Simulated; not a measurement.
# YRu2: one candidate structure

Aim: relax YRu2 from this start, CaC2 type (I4/mmm, No. 139), and see where it ends.

Computed with an electronic-structure code (DFT PBE, scalar-relativistic, plane waves, PAW, unless a step's input says otherwise).

1 further run of the same task is left out (it didn't finish).

## 1. The structure to begin with

It takes space group I4/mmm (No. 139, tetragonal). The conventional cell has a = 4.049 Å, b = 4.049 Å, c = 6.641 Å, α = 90.00°, β = 90.00°, γ = 90.00°. Y (site symmetry 4/mmm) is surrounded by 10 Ru at 2.70 to 2.93 Å. Ru (site symmetry 4mm) has 1 Ru at 1.24 Å as nearest neighbours.

Structure file:

```cif
data_structure
_symmetry_space_group_name_H-M 'I4/mmm'
_symmetry_Int_Tables_number 139
_cell_length_a 4.0494
_cell_length_b 4.0494
_cell_length_c 6.6414
_cell_angle_alpha 90.000
_cell_angle_beta 90.000
_cell_angle_gamma 90.000
_cell_volume 108.90
loop_
_atom_site_label
_atom_site_type_symbol
_atom_site_symmetry_multiplicity
_atom_site_Wyckoff_symbol
_atom_site_fract_x
_atom_site_fract_y
_atom_site_fract_z
_atom_site_occupancy
Y1 Y 2 a 0.00000 0.00000 0.00000 1
Ru1 Ru 4 e 0.50000 0.50000 0.09300 1
```

## 2. A first look at the start

Input file input.yaml:

```yaml
crystal:
  lattice:
    - [-2.0246873775, 2.0246873775, 3.3206954932]
    - [2.0246873775, -2.0246873775, 3.3206954932]
    - [2.0246873775, 2.0246873775, -3.3206954932]
  atoms:
    - { symbol: "Y", position: [0.0, 0.0, 0.0] }
    - { symbol: Ru, position: [0.593, 0.593, 0.0] }
    - { symbol: Ru, position: [0.407, 0.407, 0.0] }
basis:
  ecutwfc: 420
kpoints:
  mp_grid: { grid: [6, 6, 6] }
hamiltonian:
  xc: pbe
scf:
  occupations: { method: gaussian, width: 0.1 }
  lower_state_search: "off"
output:
  forces: true
  stress: true
  eigenvalues: true
```

Launch:

```
dft run input.yaml --threads 1 --pin off --max-ram 2560MiB --backend cpu --events-out ev --progress --plain --runs-dir out
```

Standard output, shortened:

```text
[...]
SCF converged after 11 iterations
Free energy (F): -15537.149868 eV
[...]
E sigma→0 (E₀):  -15537.139813 eV
Entropy (-TS):   -0.020110 eV (-6.703 meV/atom)
Fermi energy:    18.105999 eV
[...]
--- Forces (eV/Å), atoms counted from 1 ---
  atom   1  Y      0.00000000     0.00000000     0.00000000
  atom   2  Ru    -0.00000000     0.00000000   343.51945050
  atom   3  Ru     0.00000000     0.00000000  -343.51945050
[...]
--- Stress (GPa, compression-positive) ---
       21.210818      -0.000000       0.000000
       -0.000000      21.210818       0.000000
       -0.000000       0.000000    1288.061450
  P = ⅓ Tr σ = 443.4944 GPa (4434.944 kbar)
--- Band table (eV; the first three rows and the last of 30) ---
  k-point 0: bands = ["-74.7039", "-53.5534", "-39.6544", "-34.8529", "-34.8529", "-24.5265", "-24.5265", "-23.9637", "-15.3398", "-4.1798", "-4.1798", "-4.0596", "4.9183", "4.9183", "5.7037", "8.2347", "8.4822", "12.4801", "16.5482", "17.3838", "17.3838", "17.9995", "19.8465", "21.4554", [...]
[...]
```

It took 3.5 s on 1 thread of Intel Xeon Platinum 8375C at 2.90GHz (Ice Lake), shared host; peak memory 0.4 GiB.

The probe gives pressure 443.5 GPa, largest force 343.52 eV/Å, gap on this mesh none (metal). With stress or forces this large, a rough relaxation on a coarse mesh goes ahead of the careful one.

## 3. A loose first relaxation

Edit input.yaml of step 2 so:

```diff
@@ -22 +22,6 @@
   eigenvalues: true
+relax:
+  adjacent_minimum: "off"
+  f_tol: 0.04
+  max_steps: 70
+  cell: { stress_tol: 0.4 }
```

Launch:

```
dft run input.yaml --threads 1 --pin off --max-ram 2560MiB --backend cpu --events-out ev --progress --plain --runs-dir out
```

Standard output:

```text
Warning: RAYON_NUM_THREADS=1 ignored (pool sized by the plan → 1); use --threads N
Engine: dft, x86_64-unknown-linux-gnu
Pseudopotentials: kind: paw
Pseudopotential: Y, paw, valence charge 11, recommended cutoff 420 eV (normal), Y.paw
Pseudopotential: Ru, paw, valence charge 16, recommended cutoff 420 eV (normal), Ru.paw
Functional definition: PBE
  parameter kappa = 0.804
  parameter beta = 0.06672455060314922
  exchange = pbe_x(kappa = kappa, mu = beta*pi^2/3)
  correlation = pbe_c(beta = beta)
Crystal: 3 atoms, lattice volume = 54.451 Å³
Basis set: ecut = 420 eV, 1055 PW (Γ), exchange–correlation on 60×60×60 points (8 copies of the dense FFT grid, shifted against one another)
Bands: 26, of which v1, the nominal top of the filled ones, is band 22 counted from 1 (21 counted from 0)
Symmetry: 16 space group operations
Space group: I4/mmm (ITA 139), of the structure as read, at distance tolerance 3.8e-5 Å
k-points: 30 of 216
Non-local potential: Y, projectors of the file, l = 0: 3, l = 1: 2, l = 2: 2, l = 3: 1
Non-local potential: Ru, projectors of the file, l = 0: 3, l = 1: 2, l = 2: 2, l = 3: 1
PAW form: soft (Blöchl's): semilocal exchange-correlation on the pseudo side does not see the compensation charge
PAW one-centre angular grid: Y, 590 points (default); XC on 64 Gauss nodes
PAW one-centre angular grid: Ru, 590 points (default); XC on 64 Gauss nodes
Initial density: superposition of atomic densities (neutral atoms: chi_scale 0, normalization atom), corrected by the library's trained network
Initial wavefunctions: pseudopotential atomic-orbital guess
Functional: x = pbe(κ = 0.804, μ = 0.2195149727645171), c = pbe(β = 0.06672455060314922)
SCF iter   1: F=—  HF=-15841.877953 eV  |F-HF|=—  |Δ(HF+E_count)|=         —  Δρ=1.65e0  dr2=6.51e2  ethr=1.77e-3  ⟨swp⟩=7.3  Hψ=4665  notcnv=0
preconditioner: auto → LDOS  [metal: Δε(μ)=0.095 eV  Ē_g=17.537 eV  σ=0.100 eV  W_gap=0.50  n_scr=14 (ndim 8)  ℏωp=25.2 eV  f_vac=0.041  D(μ)=1.32/eV (n_scr^D=10)  β→1.0]
SCF iter   2: F=—  HF=-15613.590338 eV  |F-HF|=—  |Δ(HF+E_count)|=    2.28e2  Δρ=7.63e-1  dr2=2.86e2  ethr=1.77e-3  ⟨swp⟩=10.5  Hψ=5349  notcnv=0  defer=11
SCF iter   3: F=—  HF=-15541.492889 eV  |F-HF|=—  |Δ(HF+E_count)|=    7.21e1  Δρ=2.10e-1  dr2=1.80e1  ethr=1.77e-3  ⟨swp⟩=8.3  Hψ=3940  notcnv=0  defer=13
SCF iter   4: F=—  HF=-15537.410562 eV  |F-HF|=—  |Δ(HF+E_count)|=    4.08e0  Δρ=4.24e-2  dr2=1.21e0  ethr=1.77e-3  ⟨swp⟩=7.1  Hψ=2461  notcnv=0  defer=7
SCF iter   5: F=—  HF=-15537.168921 eV  |F-HF|=—  |Δ(HF+E_count)|=   2.42e-1  Δρ=1.83e-2  dr2=1.01e-1  ethr=1.77e-3  ⟨swp⟩=5.2  Hψ=1877  notcnv=0  defer=10
SCF iter   6: F=—  HF=-15537.150207 eV  |F-HF|=—  |Δ(HF+E_count)|=   1.87e-2  Δρ=3.52e-3  dr2=7.41e-3  ethr=2.34e-4  ⟨swp⟩=2.1  Hψ=1410  notcnv=0  defer=8
SCF iter   7: F=—  HF=-15537.149945 eV  |F-HF|=—  |Δ(HF+E_count)|=   2.62e-4  Δρ=1.25e-3  dr2=7.63e-4  ethr=1.72e-5  ⟨swp⟩=3.0  Hψ=1500  notcnv=0  defer=8
SCF iter   8: F=—  HF=-15537.149871 eV  |F-HF|=—  |Δ(HF+E_count)|=   7.36e-5  Δρ=3.01e-4  dr2=4.32e-5  ethr=1.77e-6  ⟨swp⟩=1.7  Hψ=848  notcnv=0  defer=8
SCF iter   9: F=—  HF=-15537.149868 eV  |F-HF|=—  |Δ(HF+E_count)|=   3.31e-6  Δρ=5.34e-5  dr2=1.73e-6  ethr=1.00e-7  ⟨swp⟩=2.1  Hψ=1101  notcnv=0  defer=8
SCF iter  10: F=—  HF=-15537.149868 eV  |F-HF|=—  |Δ(HF+E_count)|=   6.14e-8  Δρ=2.22e-5  dr2=2.51e-7  ethr=4.02e-9  ⟨swp⟩=2.2  Hψ=1024  notcnv=0  defer=8
SCF iter  11: F=-15537.149868 eV  HF=-15537.149868 eV  |F-HF|=3.51e-8  |Δ(HF+E_count)|=   3.41e-8  Δρ=7.93e-6  dr2=4.18e-8  ethr=2.33e-10  ⟨swp⟩=10.0  Hψ=4529  notcnv=0
SCF 1 converged in 11 iterations: F = -15537.149868 eV  dr2 = 4.18e-8
relax step   1: F+E_penalty+E_count = -15537.14986779 eV  Δ(F+E_penalty+E_count) = +0.000e0 eV  max|allowed force component| = 3.435e2 eV/Å  Δτ_max = 0.0000 Å  P = +443.494 GPa  Ω = 54.451 Å³  (11 SCF iters, dr2 threshold 1.00e-7 eV, accepted)
[... from here on, the SCF cycles and remarks between the steps are left out ...]
relax step   2: F+E_penalty+E_count = -15595.56477164 eV  Δ(F+E_penalty+E_count) = -5.841e1 eV  max|allowed force component| = 3.863e1 eV/Å  Δτ_max = 0.1950 Å  P = +84.661 GPa  Ω = 55.453 Å³  energy of the carried Pulay correction = -1.559e-2 eV  (7 SCF iters, dr2 threshold 3.00e-7 eV, accepted)
relax step   3: F+E_penalty+E_count = -15598.49407571 eV  Δ(F+E_penalty+E_count) = -2.929e0 eV  max|allowed force component| = 2.656e1 eV/Å  Δτ_max = 0.0021 Å  P = +49.535 GPa  Ω = 60.948 Å³  energy of the carried Pulay correction = -9.623e-2 eV  (6 SCF iters, dr2 threshold 3.00e-7 eV, accepted)
relax step   4: F+E_penalty+E_count = -15601.21580006 eV  Δ(F+E_penalty+E_count) = -2.722e0 eV  max|allowed force component| = 1.470e1 eV/Å  Δτ_max = 0.0196 Å  P = +23.523 GPa  Ω = 64.304 Å³  energy of the carried Pulay correction = -1.418e-1 eV  (7 SCF iters, dr2 threshold 3.00e-7 eV, accepted)
relax step   5: F+E_penalty+E_count = -15602.91997219 eV  Δ(F+E_penalty+E_count) = -1.704e0 eV  max|allowed force component| = 6.833e0 eV/Å  Δτ_max = 0.0309 Å  P = +7.796 GPa  Ω = 65.288 Å³  energy of the carried Pulay correction = -1.547e-1 eV  (7 SCF iters, dr2 threshold 3.00e-7 eV, accepted)
relax step   6: F+E_penalty+E_count = -15603.87536762 eV  Δ(F+E_penalty+E_count) = -9.554e-1 eV  max|allowed force component| = 2.999e0 eV/Å  Δτ_max = 0.0304 Å  P = +1.800 GPa  Ω = 62.395 Å³  energy of the carried Pulay correction = -1.162e-1 eV  (7 SCF iters, dr2 threshold 3.00e-7 eV, accepted)
relax step   7: F+E_penalty+E_count = -15604.21567314 eV  Δ(F+E_penalty+E_count) = -3.403e-1 eV  max|allowed force component| = 6.244e-1 eV/Å  Δτ_max = 0.0681 Å  P = -5.502 GPa  Ω = 62.120 Å³  energy of the carried Pulay correction = -1.125e-1 eV  (7 SCF iters, dr2 threshold 3.00e-7 eV, accepted)
relax step   8: F+E_penalty+E_count = -15604.53290864 eV  Δ(F+E_penalty+E_count) = -3.172e-1 eV  max|allowed force component| = 9.741e-1 eV/Å  Δτ_max = 0.0478 Å  P = +1.925 GPa  Ω = 56.019 Å³  energy of the carried Pulay correction = -2.425e-2 eV  (6 SCF iters, dr2 threshold 3.00e-7 eV, accepted)
relax step   9: F+E_penalty+E_count = -15604.74603449 eV  Δ(F+E_penalty+E_count) = -2.131e-1 eV  max|allowed force component| = 1.052e0 eV/Å  Δτ_max = 0.0699 Å  P = +7.930 GPa  Ω = 51.917 Å³  energy of the carried Pulay correction = +4.071e-2 eV  (7 SCF iters, dr2 threshold 3.00e-7 eV, accepted)
relax step  10: F+E_penalty+E_count = -15604.98291269 eV  Δ(F+E_penalty+E_count) = -2.369e-1 eV  max|allowed force component| = 1.192e-1 eV/Å  Δτ_max = 0.1008 Å  P = +6.712 GPa  Ω = 51.145 Å³  energy of the carried Pulay correction = +5.351e-2 eV  (7 SCF iters, dr2 threshold 3.00e-7 eV, accepted)
relax step  11: F+E_penalty+E_count = -15604.88487655 eV  Δ(F+E_penalty+E_count) = +9.804e-2 eV  max|allowed force component| = 3.369e-1 eV/Å  Δτ_max = 0.0011 Å  P = -7.727 GPa  Ω = 55.636 Å³  energy of the carried Pulay correction = -1.840e-2 eV  (7 SCF iters, dr2 threshold 3.00e-7 eV, rejected (line search))
relax step  12: F+E_penalty+E_count = -15604.99558137 eV  Δ(F+E_penalty+E_count) = -1.267e-2 eV  max|allowed force component| = 9.248e-2 eV/Å  Δτ_max = 0.0138 Å  P = +0.211 GPa  Ω = 53.026 Å³  energy of the carried Pulay correction = +2.266e-2 eV  (8 SCF iters, accepted)
relax step  13: F+E_penalty+E_count = -15604.99450210 eV  Δ(F+E_penalty+E_count) = +1.079e-3 eV  max|allowed force component| = 6.315e-2 eV/Å  Δτ_max = 0.0054 Å  P = -0.088 GPa  Ω = 53.176 Å³  energy of the carried Pulay correction = +2.024e-2 eV  (6 SCF iters, dr2 threshold 3.00e-7 eV, accepted)
relax step  14: F+E_penalty+E_count = -15604.99207593 eV  Δ(F+E_penalty+E_count) = +2.426e-3 eV  max|allowed force component| = 3.405e-2 eV/Å  Δτ_max = 0.0099 Å  P = -0.339 GPa  Ω = 53.466 Å³  energy of the carried Pulay correction = +1.560e-2 eV  (6 SCF iters, dr2 threshold 3.00e-7 eV, accepted)
relax step  15: F+E_penalty+E_count = -15604.99055313 eV  Δ(F+E_penalty+E_count) = +1.523e-3 eV  max|allowed force component| = 4.035e-3 eV/Å  Δτ_max = 0.0097 Å  P = -0.138 GPa  Ω = 53.628 Å³  energy of the carried Pulay correction = +1.300e-2 eV  (6 SCF iters, dr2 threshold 3.00e-7 eV, accepted)
relax step  16: F+E_penalty+E_count = -15605.17057144 eV  Δ(F+E_penalty+E_count) = -1.800e-1 eV  max|allowed force component| = 4.523e-2 eV/Å  Δτ_max = 0.0000 Å  P = +1.595 GPa  Ω = 53.628 Å³  stress off target by 9.05e0 GPa  SCF on the basis re-selected at this cell (its energy is not comparable with the rows above)  (6 SCF iters)
relax step  17: F+E_penalty+E_count = -15605.29817992 eV  Δ(F+E_penalty+E_count) = -1.276e-1 eV  max|allowed force component| = 3.887e-1 eV/Å  Δτ_max = 0.0425 Å  P = +2.499 GPa  Ω = 52.682 Å³  energy of the carried Pulay correction = +3.015e-4 eV  (7 SCF iters, dr2 threshold 3.00e-7 eV, accepted)
relax step  18: F+E_penalty+E_count = -15605.44453539 eV  Δ(F+E_penalty+E_count) = -1.464e-1 eV  max|allowed force component| = 1.666e-1 eV/Å  Δτ_max = 0.0508 Å  P = +3.577 GPa  Ω = 52.889 Å³  energy of the carried Pulay correction = +3.387e-4 eV  (6 SCF iters, dr2 threshold 3.00e-7 eV, accepted)
relax step  19: F+E_penalty+E_count = -15605.53724952 eV  Δ(F+E_penalty+E_count) = -9.271e-2 eV  max|allowed force component| = 1.761e-1 eV/Å  Δτ_max = 0.0339 Å  P = +0.190 GPa  Ω = 54.523 Å³  energy of the carried Pulay correction = +5.627e-5 eV  (6 SCF iters, dr2 threshold 3.00e-7 eV, accepted)
relax step  20: F+E_penalty+E_count = -15605.57950248 eV  Δ(F+E_penalty+E_count) = -4.225e-2 eV  max|allowed force component| = 5.437e-1 eV/Å  Δτ_max = 0.0625 Å  P = +7.262 GPa  Ω = 53.416 Å³  energy of the carried Pulay correction = +3.889e-4 eV  (7 SCF iters, dr2 threshold 3.00e-7 eV, accepted)
relax step  21: F+E_penalty+E_count = -15605.64404561 eV  Δ(F+E_penalty+E_count) = -6.454e-2 eV  max|allowed force component| = 3.381e-1 eV/Å  Δτ_max = 0.0381 Å  P = +0.894 GPa  Ω = 54.541 Å³  energy of the carried Pulay correction = +2.254e-4 eV  (6 SCF iters, dr2 threshold 3.00e-7 eV, accepted)
relax step  22: F+E_penalty+E_count = -15605.65136435 eV  Δ(F+E_penalty+E_count) = -7.319e-3 eV  max|allowed force component| = 2.212e-1 eV/Å  Δτ_max = 0.0329 Å  P = -0.901 GPa  Ω = 55.699 Å³  energy of the carried Pulay correction = +3.138e-5 eV  (7 SCF iters, dr2 threshold 3.00e-7 eV, accepted)
relax step  23: F+E_penalty+E_count = -15605.65829967 eV  Δ(F+E_penalty+E_count) = -6.935e-3 eV  max|allowed force component| = 4.707e-2 eV/Å  Δτ_max = 0.0151 Å  P = +0.290 GPa  Ω = 55.039 Å³  energy of the carried Pulay correction = +1.408e-4 eV  (6 SCF iters, dr2 threshold 3.00e-7 eV, accepted)
relax step  24: F+E_penalty+E_count = -15605.65866271 eV  Δ(F+E_penalty+E_count) = -3.630e-4 eV  max|allowed force component| = 1.163e-3 eV/Å  Δτ_max = 0.0028 Å  P = +0.003 GPa  Ω = 55.184 Å³  energy of the carried Pulay correction = +1.147e-4 eV  (6 SCF iters, dr2 threshold 3.00e-7 eV, accepted)
relax step  25: F+E_penalty+E_count = -15605.70321760 eV  Δ(F+E_penalty+E_count) = -4.455e-2 eV  max|allowed force component| = 4.475e-3 eV/Å  Δτ_max = 0.0000 Å  P = +1.364 GPa  Ω = 55.184 Å³  stress off target by 3.65e0 GPa  SCF on the basis re-selected at this cell (its energy is not comparable with the rows above)  (6 SCF iters)
relax step  26: F+E_penalty+E_count = -15605.73164317 eV  Δ(F+E_penalty+E_count) = -2.843e-2 eV  max|allowed force component| = 6.000e-2 eV/Å  Δτ_max = 0.0022 Å  P = +0.394 GPa  Ω = 55.535 Å³  energy of the carried Pulay correction = +3.457e-5 eV  (6 SCF iters, dr2 threshold 3.00e-7 eV, accepted)
relax step  27: F+E_penalty+E_count = -15605.75785740 eV  Δ(F+E_penalty+E_count) = -2.621e-2 eV  max|allowed force component| = 1.373e-1 eV/Å  Δτ_max = 0.0017 Å  P = +0.606 GPa  Ω = 55.494 Å³  energy of the carried Pulay correction = +1.978e-4 eV  (6 SCF iters, dr2 threshold 3.00e-7 eV, accepted)
relax step  28: F+E_penalty+E_count = -15605.76604828 eV  Δ(F+E_penalty+E_count) = -8.191e-3 eV  max|allowed force component| = 7.903e-2 eV/Å  Δτ_max = 0.0133 Å  P = -0.949 GPa  Ω = 55.684 Å³  energy of the carried Pulay correction = +2.944e-4 eV  (6 SCF iters, dr2 threshold 3.00e-7 eV, accepted)
relax step  29: F+E_penalty+E_count = -15605.76725245 eV  Δ(F+E_penalty+E_count) = -1.204e-3 eV  max|allowed force component| = 7.835e-3 eV/Å  Δτ_max = 0.0013 Å  P = +0.019 GPa  Ω = 55.366 Å³  energy of the carried Pulay correction = +3.758e-4 eV  (6 SCF iters, dr2 threshold 3.00e-7 eV, accepted)
relax step  30: F+E_penalty+E_count = -15605.76795442 eV  Δ(F+E_penalty+E_count) = -7.020e-4 eV  max|allowed force component| = 6.799e-3 eV/Å  Δτ_max = 0.0000 Å  P = +0.098 GPa  Ω = 55.366 Å³  stress off target by 1.00e-1 GPa  SCF on the basis re-selected at this cell (its energy is not comparable with the rows above)  (6 SCF iters)
basis re-selected at this cell: Δ(F+E_penalty+E_count) = -7.020e-4 eV, ΔP = +0.079 GPa vs the last step (what re-selecting the basis moved, of the pressure what is left beyond the Pulay correction that the steps carried, after the strain that the cell walked since its last selection, with what the two solves' SCF thresholds leave and, on support functions, any second-order correction that the steps lacked; it is no measure of the basis error at this ecutwfc). The dense FFT grid was sized anew with the basis: this SCF ran on 45×45×45 points, the steps before it on 40×40×40, so part of this shift can come from that change (see relax.cell in the input reference). This SCF's stress stands 1.00e-1 GPa from its target on what of the cell is left free (relax.cell.stress_tol is 4.00e-1 GPa) and its largest allowed force component is 6.80e-3 eV/Å (relax.f_tol is 4.00e-2 eV/Å): within both
SCF converged after 6 iterations
Free energy (F): -15605.767954 eV
Harris-Foulkes:  -15605.767954 eV  (|F-HF|=1.82e-12)
Internal energy: -15605.752146 eV  (E = F + TS)
E sigma→0 (E₀):  -15605.760050 eV
Entropy (-TS):   -0.015809 eV (-5.270 meV/atom)
Fermi energy:    17.013594 eV
--- Per-component energies (eV) ---
  E_band       = -338.094190
  E_kinetic    = 1335.081687
  E_local      = -4197.032216  (includes V_loc(G=0)·N_el)
  E_nonlocal   = 738.264545
  E_hartree    = 1480.493204
  E_xc         = -554.198763
  E_vxc        = -677.113052  (∫ρ·V_xc dr)
  E_paw        = -9747.861798  (= ΣΔE_a)
  E_vpaw       = -498.281170  (= ΣTr[D̂ρ^β])
  E_aug_tail   = -0.000337  (compensation charges beyond the density's cutoff)
  E_ewald      = -4660.498468
  E_smearing   = -0.015809  (= −TS)
  E_closure    = -0.000000  (closes the sum)
  Σ components = -15605.767954   (vs F -15605.767954, Δ=0.00e0)
--- Forces (eV/Å), atoms counted from 1 ---
  atom   1  Y      0.00000000     0.00000000    -0.00000000
  atom   2  Ru     0.00000000     0.00000000     0.00679892
  atom   3  Ru     0.00000000    -0.00000000    -0.00679892
  max |Σ_I F_I| component: 5.20e-18 eV/Å
--- Stress (GPa, compression-positive) ---
        0.097118       0.000000      -0.000000
        0.000000       0.097118      -0.000000
        0.000000       0.000000       0.100075
  P = ⅓ Tr σ = 0.0981 GPa (0.981 kbar)
--- Band table (eV; the first three rows and the last of 30) ---
  k-point 0: bands = ["-55.7699", "-55.5474", "-25.9716", "-25.9716", "-25.6605", "-25.4032", "-25.4032", "-25.3653", "-25.1885", "-5.1826", "-4.8306", "-4.8306", "10.5344", "11.8570", "13.0850", "13.9125", "14.4306", "15.1151", "15.1151", "15.4577", "16.5496", "16.5496", "17.7991", "17.8244", "18.1955", "18.3167"]
[... 3 lines left out ...]
--- Relaxed structure (27 steps of the walk, 26 accepted, 3 SCFs on fresh bases) ---
  F+E_penalty+E_count = -15605.76795442 eV   max|allowed force component| = 6.799e-3 eV/Å   (the final SCF, on the basis selected at the relaxed cell)
  cell:  # Å, volume = 55.3664 Å³
    - [-1.573215849519557, 1.573215849519557, 5.592551515438435]
    - [1.573215849519557, -1.573215849519557, 5.592551515438435]
    - [1.573215849519557, 1.573215849519557, -5.592551515438435]
  atoms:
    - { symbol: Y, position: [4.375080202643182e-18, 4.375080202643182e-18, 4.361292951587772e-34] }
    - { symbol: Ru, position: [0.6951084431932543, 0.6951084431932543, -3.645067120869785e-34] }
    - { symbol: Ru, position: [0.3048915568067453, 0.3048915568067453, -1.8721636338259486e-34] }
```

It took 72 s on 1 thread of Intel Xeon Platinum 8375C at 2.90GHz (Ice Lake), shared host; peak memory 0.48 GiB.

Step by step:

```csv
step,energy from step 1 (eV/cell),largest force component (eV/Å),pressure (GPa),volume (Å³)
1,0.0000,343.5195,443.49,54.45
2,-58.4149,38.6288,84.66,55.45
3,-61.3442,26.5612,49.54,60.95
4,-64.0659,14.6989,23.52,64.30
5,-65.7701,6.8326,7.80,65.29
6,-66.7255,2.9986,1.80,62.39
7,-67.0658,0.6244,-5.50,62.12
8,-67.3830,0.9741,1.92,56.02
9,-67.5962,1.0524,7.93,51.92
10,-67.8330,0.1192,6.71,51.14
11,-67.7350,0.3369,-7.73,55.64
12,-67.8457,0.0925,0.21,53.03
13,-67.8446,0.0631,-0.09,53.18
14,-67.8422,0.0340,-0.34,53.47
15,-67.8407,0.0040,-0.14,53.63
16,-68.0207,0.0452,1.59,53.63
17,-68.1483,0.3887,2.50,52.68
18,-68.2947,0.1666,3.58,52.89
19,-68.3874,0.1761,0.19,54.52
20,-68.4296,0.5437,7.26,53.42
21,-68.4942,0.3381,0.89,54.54
22,-68.5015,0.2212,-0.90,55.70
23,-68.5084,0.0471,0.29,55.04
24,-68.5088,0.0012,0.00,55.18
25,-68.5534,0.0045,1.36,55.18
26,-68.5818,0.0600,0.39,55.54
27,-68.6080,0.1373,0.61,55.49
28,-68.6162,0.0790,-0.95,55.68
29,-68.6174,0.0078,0.02,55.37
30,-68.6181,0.0068,0.10,55.37
```

Step 1 is the start. Steps 16, 25, 30 each repeat the geometry before them on a plane-wave basis chosen anew, so the energy can jump there without any move. Step 11 was tried and not accepted. The walk judges its steps with a correction for the finite basis (Pulay term) that this column leaves out, so accepted steps can climb here and lower ones be refused.

Lengths and angles in the start's conventional setting:

|  | before | after | change |
| --- | --- | --- | --- |
| a (Å) | 4.049 | 3.146 | -22.3 % |
| b (Å) | 4.049 | 3.146 | -22.3 % |
| c (Å) | 6.641 | 11.185 | +68.4 % |
| volume (Å³/atom) | 18.15 | 18.46 | +1.7 % |
| shortest distance (Å) | 1.235 | 2.541 | +105.7 % |
| space group (0.01 Å) | I4/mmm | I4/mmm | same |

Forces and stress were held to the start's 16 operations: a distortion of lower symmetry was not tested.

[end of part 1 of 2]
